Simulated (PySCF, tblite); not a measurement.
# C₄H₅BrF₂Si: geometry, infrared bands and NMR shifts

Wanted: the infrared bands and NMR shifts of C₄H₅BrF₂Si (`FC(F)CC#C[SiH2]Br`), by calculation.

The runs use tblite 0.8.0 and PySCF 2.14.0, with density-fitted response routines of our own; the level of theory stands in each step. All values are computed, except where a source is named. Atoms count from 0, in the outputs and in this text.

## Step 1: The molecule as given

13 atoms, charge 0, multiplicity 1; geometry from: force field or distance geometry start.

Bonds of the start (Å): F0–C1 1.40, C1–F2 1.38, C1–C3 1.51, C3–C4 1.47, C4–C5 1.22, C5–Si6 1.83, Si6–Br7 2.23, C1–H8 1.11, C3–H9 1.09, C3–H10 1.13, Si6–H11 1.47, Si6–H12 1.49.

## Step 2: Relaxing the molecule with GFN2-xTB

The job: settings as JSON, then the geometry in Å.

```
{"job": {"kind": "relax", "xc": "GFN2-xTB", "basis": "xTB"}, "charge": 0, "multiplicity": 1}
F     -2.186000    -1.372900    -0.260200
C     -2.211500    -0.071600    -0.787900
F     -3.500900     0.426100    -0.701100
C     -1.390500     0.805700     0.130000
C     -0.006500     0.339900     0.252300
C      1.140200    -0.059600     0.334700
Si     2.858900    -0.657000     0.502800
Br     4.193500     0.866300    -0.434600
H     -1.832700    -0.074900    -1.834000
H     -1.394400     1.836000    -0.212500
H     -1.903900     0.758600     1.130500
H      2.988500    -2.006500    -0.078000
H      3.241000    -0.789600     1.940400
```

Launch:

```
OMP_NUM_THREADS=1 python probes_run.py task.json out
```

One launch serves the whole session: the jobs run in the order shown.

Output:

```text
step      E/eV     max force
  0    -717.68962    1.676
  1    -717.77309    2.979
  2    -717.82116    2.029
  3    -717.87251    0.454
  4    -717.88913    0.275
  5    -717.90279    0.339
  6    -717.91212    0.353
  7    -717.92174    0.221
  8    -717.92714    0.161
  9    -717.92979    0.117
 10    -717.93122    0.092
 11    -717.93238    0.072
 12    -717.93329    0.083
 13    -717.93404    0.069
 14    -717.93462    0.055
 15    -717.93499    0.045
 16    -717.93518    0.049
 17    -717.93533    0.045
 18    -717.93551    0.042
 19    -717.93576    0.047
 20    -717.93600    0.042
 21    -717.93617    0.035
 22    -717.93632    0.036
 23    -717.93654    0.047
 24    -717.93687    0.064
 25    -717.93725    0.065
 26    -717.93755    0.045
 27    -717.93776    0.039
 28    -717.93797    0.045
 29    -717.93821    0.052
 30    -717.93846    0.041
 31    -717.93865    0.040
 32    -717.93884    0.043
 33    -717.93908    0.053
 34    -717.93938    0.057
 35    -717.93969    0.041
 36    -717.93993    0.039
 37    -717.94016    0.036
 38    -717.94040    0.051
 39    -717.94063    0.044
 40    -717.94080    0.029
 41    -717.94092    0.022
 42    -717.94103    0.030
 43    -717.94114    0.027
 44    -717.94125    0.029
 45    -717.94135    0.028
 46    -717.94146    0.031
 47    -717.94158    0.034
 48    -717.94168    0.021
 49    -717.94174    0.018
 50    -717.94178    0.018
 51    -717.94182    0.023
 52    -717.94187    0.016
 53    -717.94192    0.021
 54    -717.94197    0.023
 55    -717.94202    0.022
 56    -717.94207    0.016
 57    -717.94209    0.009
```

Relaxation path: (not every step is listed)

| step | energy from step 0 (eV) | largest force (eV/Å) |
| --- | --- | --- |
| 0 | 0.0000 | 1.6762 |
| 1 | -0.0835 | 2.9794 |
| 2 | -0.1315 | 2.0285 |
| 3 | -0.1829 | 0.4541 |
| 4 | -0.1995 | 0.2752 |
| 5 | -0.2132 | 0.3386 |
| 6 | -0.2225 | 0.3527 |
| 7 | -0.2321 | 0.2215 |
| 8 | -0.2375 | 0.1605 |
| 12 | -0.2437 | 0.0833 |
| 16 | -0.2456 | 0.0494 |
| 20 | -0.2464 | 0.0420 |
| 24 | -0.2473 | 0.0642 |
| 28 | -0.2483 | 0.0450 |
| 32 | -0.2492 | 0.0427 |
| 36 | -0.2503 | 0.0387 |
| 40 | -0.2512 | 0.0286 |
| 44 | -0.2516 | 0.0294 |
| 48 | -0.2521 | 0.0207 |
| 52 | -0.2523 | 0.0157 |
| 53 | -0.2523 | 0.0208 |
| 54 | -0.2523 | 0.0235 |
| 55 | -0.2524 | 0.0221 |
| 56 | -0.2524 | 0.0164 |
| 57 | -0.2525 | 0.0094 |

Distances of close pairs at the start and the end, largest changes first:

| bond | before (Å) | after (Å) | change (Å) |
| --- | --- | --- | --- |
| F0–C1 | 1.404 | 1.354 | -0.050 |
| Si6–H12 | 1.493 | 1.454 | -0.040 |
| C3–H10 | 1.126 | 1.094 | -0.031 |
| C1–F2 | 1.385 | 1.355 | -0.030 |
| Si6–H11 | 1.475 | 1.454 | -0.021 |
| C3–C4 | 1.465 | 1.447 | -0.018 |
| C1–C3 | 1.512 | 1.526 | +0.014 |
| C5–Si6 | 1.827 | 1.841 | +0.014 |

The end geometry stands in the next job.

## Step 3: Vibrational analysis with GFN2-xTB

The job: settings as JSON, then the geometry in Å.

```
{"job": {"kind": "ir", "xc": "GFN2-xTB", "basis": "xTB"}, "charge": 0, "multiplicity": 1}
F     -2.345576    -1.314452    -0.243355
C     -2.175358    -0.074316    -0.760422
F     -3.417649     0.432286    -0.947300
C     -1.382886     0.809677     0.198851
C     -0.022357     0.332492     0.322632
C      1.096858    -0.100456     0.422009
Si     2.832952    -0.701759     0.538126
Br     4.074115     0.840555    -0.487232
H     -1.700609    -0.182771    -1.748042
H     -1.390531     1.832594    -0.186529
H     -1.873911     0.793880     1.176475
H      3.011437    -1.928822    -0.220911
H      3.289129    -0.738422     1.917971
```

Output:

```text
mode    cm-1     km/mol
  1       6.8      7.98
  2      38.4      7.15
  3      58.2      1.29
  4      73.4      0.87
  5     171.5      7.04
  6     210.0     14.79
  7     311.9      7.37
  8     318.4      2.12
  9     368.7     16.20
 10     409.2     31.69
 11     471.4      1.99
 12     482.7    133.88
 13     509.1      8.51
 14     573.7      0.33
 15     635.0      7.63
 16     716.5    591.51
 17     757.2    269.51
 18     866.7     15.71
 19    1005.6     26.82
 20    1031.0    169.09
 21    1091.0    153.22
 22    1108.7     10.11
 23    1145.4     29.50
 24    1243.7      3.56
 25    1274.8     21.97
 26    1311.3     45.10
 27    1412.4     11.56
 28    2329.8    218.68
 29    2339.6    298.09
 30    2351.4    142.00
 31    2892.5     31.51
 32    2967.6      4.67
 33    2977.3      3.79
```

The strongest bands and the atoms that carry them (share of the mass-weighted mode):

| cm⁻¹ | km/mol | atoms |
| --- | --- | --- |
| 483 | 133.9 | H11 35 %, H12 33 %, Si6 16 % |
| 716 | 591.5 | H11 41 %, H12 40 %, Si6 15 % |
| 757 | 269.5 | H11 48 %, H12 47 % |
| 1031 | 169.1 | C1 56 %, F2 22 % |
| 1091 | 153.2 | C1 43 %, C3 13 % |
| 2330 | 218.7 | C4 52 %, C5 46 % |
| 2340 | 298.1 | H11 50 %, H12 45 % |
| 2351 | 142.0 | H12 51 %, H11 46 % |

## Step 4: Nuclear shieldings: PBE0/pcSseg-1

Same as in step 3 but for these lines:

```diff
@@ -1,2 +1,2 @@
-{"job": {"kind": "ir", "xc": "GFN2-xTB", "basis": "xTB"}, "charge": 0, "multiplicity": 1}
+{"job": {"kind": "nmr", "xc": "PBE0", "basis": "pcSseg-1"}, "charge": 0, "multiplicity": 1}
 F     -2.345576    -1.314452    -0.243355
```

With the program's defaults for keys left out, this is: GIAO PBE0/pcSseg-1 NMR shielding, non-relativistic, gas phase.

Output:

```text
coarse grid: 57424 points
cycle   1  E = -3217.5360322575  dE = -2.094e-01  |g| = 9.969e-01  |ddm| = 3.688e+00
cycle   2  E = -3217.4542022276  dE =  8.183e-02  |g| = 1.095e+00  |ddm| = 1.537e+00
cycle   3  E = -3217.6341454095  dE = -1.799e-01  |g| = 2.642e-01  |ddm| = 1.003e+00
cycle   4  E = -3217.6426530531  dE = -8.508e-03  |g| = 1.387e-01  |ddm| = 2.625e-01
cycle   5  E = -3217.6473375380  dE = -4.684e-03  |g| = 3.106e-02  |ddm| = 1.131e-01
cycle   6  E = -3217.6475168957  dE = -1.794e-04  |g| = 5.009e-03  |ddm| = 2.691e-02
cycle   7  E = -3217.6475232165  dE = -6.321e-06  |g| = 1.122e-03  |ddm| = 7.450e-03
final grid: 119904 points
cycle   8  E = -3217.6475742926  dE =  1.920e-08  |g| = 1.194e-03  |ddm| = 3.359e-03
cycle   9  E = -3217.6475741994  dE =  9.322e-08  |g| = 1.358e-03  |ddm| = 2.788e-03
cycle  10  E = -3217.6475745933  dE = -3.939e-07  |g| = 1.619e-04  |ddm| = 1.504e-03
cycle  11  E = -3217.6475745982  dE = -4.909e-09  |g| = 4.541e-05  |ddm| = 1.337e-04
cycle  12  E = -3217.6475745987  dE = -4.757e-10  |g| = 8.739e-06  |ddm| = 3.564e-05
converged SCF energy = -3217.6475745987

GIAO shielding tensors (ppm)
atom      isotropic    diamagn.    paramagn.     s11        s22        s33       span
  0 F      302.200     474.141    -171.941    207.930    331.387    367.284    159.354
  1 C       65.253     244.055    -178.802     47.644     67.715     80.401     32.757
  2 F      300.424     467.524    -167.099    202.222    331.474    367.577    165.355
  3 C      156.854     249.122     -92.268    139.669    155.804    175.089     35.420
  4 C       74.751     273.033    -198.282    -17.252    -13.790    255.295    272.547
  5 C       98.730     258.709    -159.979      8.998     19.813    267.378    258.379
  6 Si     394.941     879.512    -484.571    373.794    378.949    432.082     58.288
  7 Br    2716.922    3124.787    -407.866   2508.483   2761.143   2881.140    372.657
  8 H       25.452      29.010      -3.558     23.038     25.374     27.944      4.906
  9 H       28.853      28.340       0.514     23.669     28.986     33.905     10.236
 10 H       28.633      27.930       0.703     24.511     28.120     33.267      8.756
 11 H       26.301      28.291      -1.990     21.763     24.808     32.333     10.570
 12 H       26.314      27.475      -1.161     21.672     24.769     32.502     10.830
```

It took 42 s on 1 thread of Arm Neoverse V2, shared host; peak memory 0.78 GiB.

The references, computed at this level on geometries of the same kind, shield at (ppm): 1H TMS 31.72, 13C TMS 186.9, 29Si TMS 349.2, 19F CFCl3 170.9, 79Br HBr 2622. Their shielding less the atom's gives the shift. The references are single molecules in the gas phase, so shifts against H2O, NH3, PH3, H3PO4 or CFCl3 are not on the usual liquid scales and can be off by tens of ppm. Atoms listed in one row are averaged.

| atoms | environment | σ (ppm) | δ (ppm) | δ scaled to CDCl3 |
| --- | --- | --- | --- | --- |
| C1 | sp3 CH bonded to 2 F | 65.3 | 121.7 | 116.8 |
| C4 | alkyne carbon | 74.8 | 112.2 | 107.6 |
| C5 | alkyne carbon | 98.7 | 88.2 | 84.2 |
| C3 | propargylic sp3 CH2 | 156.9 | 30.1 | 27.4 |
| H8 | hydrogen on an sp3 CH bonded to 2 F | 25.45 | 6.26 | 6.01 |
| H11, H12 | hydrogen on a silicon bonded to C, Br | 26.31 | 5.41 | – |
| H9, H10 | hydrogen on a propargylic sp3 CH2 | 28.74 | 2.97 | 2.91 |
| F0, F2 | fluorine of a CF2 group | 301.3 | -130.4 | – |
| Si6 | silicon bonded to C, Br, 2 H | 394.9 | -45.8 | – |
| Br7 | bromine bonded to Si | 2717 | -95 | – |

The scaled column applies a straight-line fit of computed shieldings to shifts measured in CDCl3, with any fitted terms for Cl, Br or S neighbours, and one for carbons that bear F (root-mean-square error 0.16 ppm for H, 1.9 ppm for C).

The run also stored atomic charges by several schemes (e):

| atoms | Mulliken | IAO | Hirshfeld | ESP fit |
| --- | --- | --- | --- | --- |
| F0, F2 | -0.30 | -0.30 | -0.10 | -0.22 |
| C1 | 0.51 | 0.46 | 0.16 | 0.42 |
| C3 | -0.21 | -0.31 | -0.06 | -0.27 |
| C4 | 0.05 | 0.01 | -0.02 | -0.04 |
| C5 | -0.45 | -0.37 | -0.17 | -0.16 |
| Si6 | 0.74 | 0.76 | 0.36 | 0.17 |
| Br7 | -0.36 | -0.26 | -0.12 | -0.15 |

Mayer bond orders: F0–C1 0.97, C1–F2 0.95, C1–C3 1.02, C3–C4 1.05, C4–C5 2.51, C5–Si6 1.02, Si6–Br7 0.93.

## Step 5: What came out

| quantity | value |
| --- | --- |
| strongest single infrared mode (GFN2-xTB) | 716 cm⁻¹, 592 km/mol |
| zero-point energy (GFN2-xTB) | 47.8 kcal/mol |
| 13C shifts against TMS (PBE0/pcSseg-1) | 121.7, 112.2, 88.2, 30.1 ppm |
| 1H shifts against TMS (PBE0/pcSseg-1, means over atoms taken as alike) | 6.26, 5.41, 2.97 ppm |
| 19F shifts against CFCl3 (PBE0/pcSseg-1, means over atoms taken as alike) | -130.4 ppm |
| 29Si shifts against TMS (PBE0/pcSseg-1) | -45.8 ppm |
| 79Br shifts against HBr (PBE0/pcSseg-1) | -95 ppm |

What this shows: Relaxing lowered the energy by 0.252 eV in 57 steps; the close pair that moved most is F0–C1, from 1.404 to 1.354 Å. No mode is imaginary among the 33: a minimum at this level. The strongest single mode, at 716 cm⁻¹, moves mainly H11 and H12. GFN2-xTB is a fitted tight-binding method: band positions and strengths are rough. Its intensities can rank the bands wrongly. The most deshielded hydrogen is H8 (hydrogen on an sp3 CH bonded to 2 F), at 6.26 ppm: its carbon carries F, hence the downfield position. At PBE0/pcSseg-1: The widest tensor belongs to Br7: span 373 ppm, with a paramagnetic part of -408 ppm. Spin-orbit coupling is left out, which matters for shieldings and couplings at and beside the heavy atoms.
